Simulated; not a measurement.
**C2H7NOSi (SMILES N[Si]1(O)CC1) at PBE0/def2-SVP**

Aim: the energy change on altering one bond length of C2H7NOSi at PBE0/def2-SVP, from 2 runs. 

The results are computed with an electronic-structure code.

72 further runs of the same task are left out: 72 set aside as unsound or not needed. Runs told in other sessions of the task aren't counted.

**1. The structure to begin with**

C2H7NOSi has 12 atoms, charge 0, and is taken as a singlet. SMILES: `N[Si]1(O)CC1`. The coordinates come from a PBE0-D4/def2-TZVP relaxation. This is one conformer, not always the lowest.

Bond lengths: N1–Si2 1.705 Å, Si2–O3 1.639 Å, Si2–C4 1.816 Å, Si2–C5 1.818 Å, C4–C5 1.595 Å, N1–H6 1.007 Å, N1–H7 1.006 Å, O3–H8 0.959 Å, C4–H9 1.086 Å, C4–H10 1.086 Å, C5–H11 1.087 Å, C5–H12 1.086 Å. Some angles: N1–Si2–O3 110.6°, N1–Si2–C4 126.8°, N1–Si2–C5 119.0°, O3–Si2–C4 115.3°, O3–Si2–C5 122.1°, C4–Si2–C5 52.1°, Si2–C4–C5 64.0°, Si2–C5–C4 63.9°, Si2–N1–H6 121.3°, Si2–N1–H7 119.6°.

**2. The energy at PBE0/def2-SVP**

Input file job.yaml:

```yaml
crystal:
  periodic: [false, false, false]
  atoms:
    - {symbol: "N", position_ang: [-1.526600, -0.226600, 1.088800]}
    - {symbol: Si, position_ang: [0.054700, -0.215700, 0.451700]}
    - {symbol: O, position_ang: [1.088500, -0.992400, 1.459500]}
    - {symbol: C, position_ang: [0.802600, 1.075400, -0.583000]}
    - {symbol: C, position_ang: [0.278500, -0.220100, -1.352700]}
    - {symbol: H, position_ang: [-1.738500, 0.210300, 1.971300]}
    - {symbol: H, position_ang: [-2.314600, -0.202800, 0.463100]}
    - {symbol: H, position_ang: [0.770000, -1.825800, 1.812300]}
    - {symbol: H, position_ang: [0.262900, 1.988900, -0.815300]}
    - {symbol: H, position_ang: [1.878900, 1.218600, -0.612900]}
    - {symbol: H, position_ang: [-0.543500, -0.047500, -2.042300]}
    - {symbol: H, position_ang: [1.064100, -0.817500, -1.806500]}
basis:
  gaussian:
    orbitals: def2-SVP
hamiltonian:
  xc: pbe0
accuracy: high
output: {orbitals: {seedname: orbitals}}
```

The run is started by

```console
$ dft run job.yaml --threads 1 --pin off --max-ram 2610MiB --events-out events.jsonl --progress --plain --runs-dir runs
```

The log of the run:

```text
Warning: RAYON_NUM_THREADS=1 ignored (pool sized by the plan → 1); use --threads N
Functional definition: PBE0
  name "PBE0"
  parameter a = 0.25
  parameter kappa = 0.804
  parameter beta = 0.06672455060314922
  exchange = (1 - a)*pbe_x(kappa = kappa, mu = beta*pi^2/3) + a*exact_x
  correlation = pbe_c(beta = beta)
2571 factors; integrals over basis functions are off by at most 5.9e-9 eV
mean field evaluation 1: about -13574.5962 eV, gradient 7.6e1 eV
mean field evaluation 2: about -13568.8183 eV, gradient 9.1e1 eV
mean field evaluation 4: about -13586.7543 eV, gradient 3.4e0 eV
mean field evaluation 8: about -13587.0561 eV, gradient 1.9e-1 eV
mean field evaluation 16: about -13587.0562 eV, gradient 8.5e-5 eV
mean field -13587.05620698 eV, -499.3151059689 hartree, gradient 3.6e-8 eV, S^2 0.000000; 0 other end points of the search recorded, 0 dependent functions left out
reference -13587.05620970 eV, -499.3151060691 hartree; 24, 24 occupied and 85, 85 virtual orbitals, 2571 factors
Total energy: -13587.05620970 eV, -499.3151060691 hartree
```

It took 14 s on 1 thread of Arm Neoverse V1, shared host; peak memory 0.42 GiB.

**3. The distorted shape**

Input file molecule.yaml:

```yaml
crystal:
  periodic: [false, false, false]
  atoms:
    - symbol: "N"
      position_ang: [-1.463040, -0.357649, 0.824093]
    - symbol: Si
      position_ang: [0.118260, -0.346749, 0.186993]
    - symbol: O
      position_ang: [1.152060, -1.123449, 1.194793]
    - symbol: C
      position_ang: [0.866160, 0.944351, -0.847707]
    - symbol: C
      position_ang: [0.342060, -0.351149, -1.617407]
    - symbol: H
      position_ang: [-1.738500, 0.210300, 1.971300]
    - symbol: H
      position_ang: [-2.251040, -0.333849, 0.198393]
    - symbol: H
      position_ang: [0.833560, -1.956849, 1.547593]
    - symbol: H
      position_ang: [0.326460, 1.857851, -1.080007]
    - symbol: H
      position_ang: [1.942460, 1.087551, -0.877607]
    - symbol: H
      position_ang: [-0.479940, -0.178549, -2.307007]
    - symbol: H
      position_ang: [1.127660, -0.948549, -2.071207]
basis:
  gaussian:
    orbitals: def2-SVP
hamiltonian:
  xc: {name: PBE0}
accuracy: high
output:
  orbitals: {seedname: orbitals}
```

The run is started by

```console
$ dft run molecule.yaml --threads 1 --pin off --max-ram 2610MiB --events-out events.jsonl --progress --plain --runs-dir runs
```

The log of the run, cut to the lines that bear on the results:

```text
Warning: RAYON_NUM_THREADS=1 ignored (pool sized by the plan → 1); use --threads N
[... 7 set-up lines as earlier in the session ...]
2571 factors; integrals over basis functions are off by at most 7.9e-9 eV
mean field evaluation 1: about -13573.2261 eV, gradient 7.6e1 eV
mean field evaluation 2: about -13565.2460 eV, gradient 9.5e1 eV
mean field evaluation 4: about -13585.6175 eV, gradient 3.1e0 eV
mean field evaluation 8: about -13585.9066 eV, gradient 2.6e-1 eV
mean field evaluation 16: about -13585.9067 eV, gradient 1.5e-4 eV
mean field -13585.90674122 eV, -499.2728638815 hartree, gradient 4.7e-8 eV, S^2 0.000000; 0 other end points of the search recorded, 0 dependent functions left out
reference -13585.90674399 eV, -499.2728639835 hartree; 24, 24 occupied and 85, 85 virtual orbitals, 2571 factors
Total energy: -13585.90674399 eV, -499.2728639835 hartree
```

Run time: 14 s. Hardware: 1 thread of Arm Neoverse V1, shared host; peak memory 0.42 GiB.

**4. Outcome**

At PBE0/def2-SVP:

| quantity | value |
| --- | --- |
| first shape: total energy | -499.31511 Eh |
| first shape: HOMO energy | -6.29 eV |
| first shape: LUMO energy | 1.17 eV |
| first shape: HOMO–LUMO gap | 7.45 eV |
| distorted shape: total energy | -499.27286 Eh |
| distorted shape: HOMO energy | -6.27 eV |
| distorted shape: LUMO energy | 0.09 eV |
| distorted shape: HOMO–LUMO gap | 6.36 eV |
| energy change with the N1–H6 bond stretched from 1.007 to 1.309 Å | 1.149 eV |

With the N1–H6 bond stretched from 1.007 to 1.309 Å the energy rises by 1.15 eV (111 kJ/mol). The first shape isn't relaxed at this level, so the change isn't measured from a minimum.
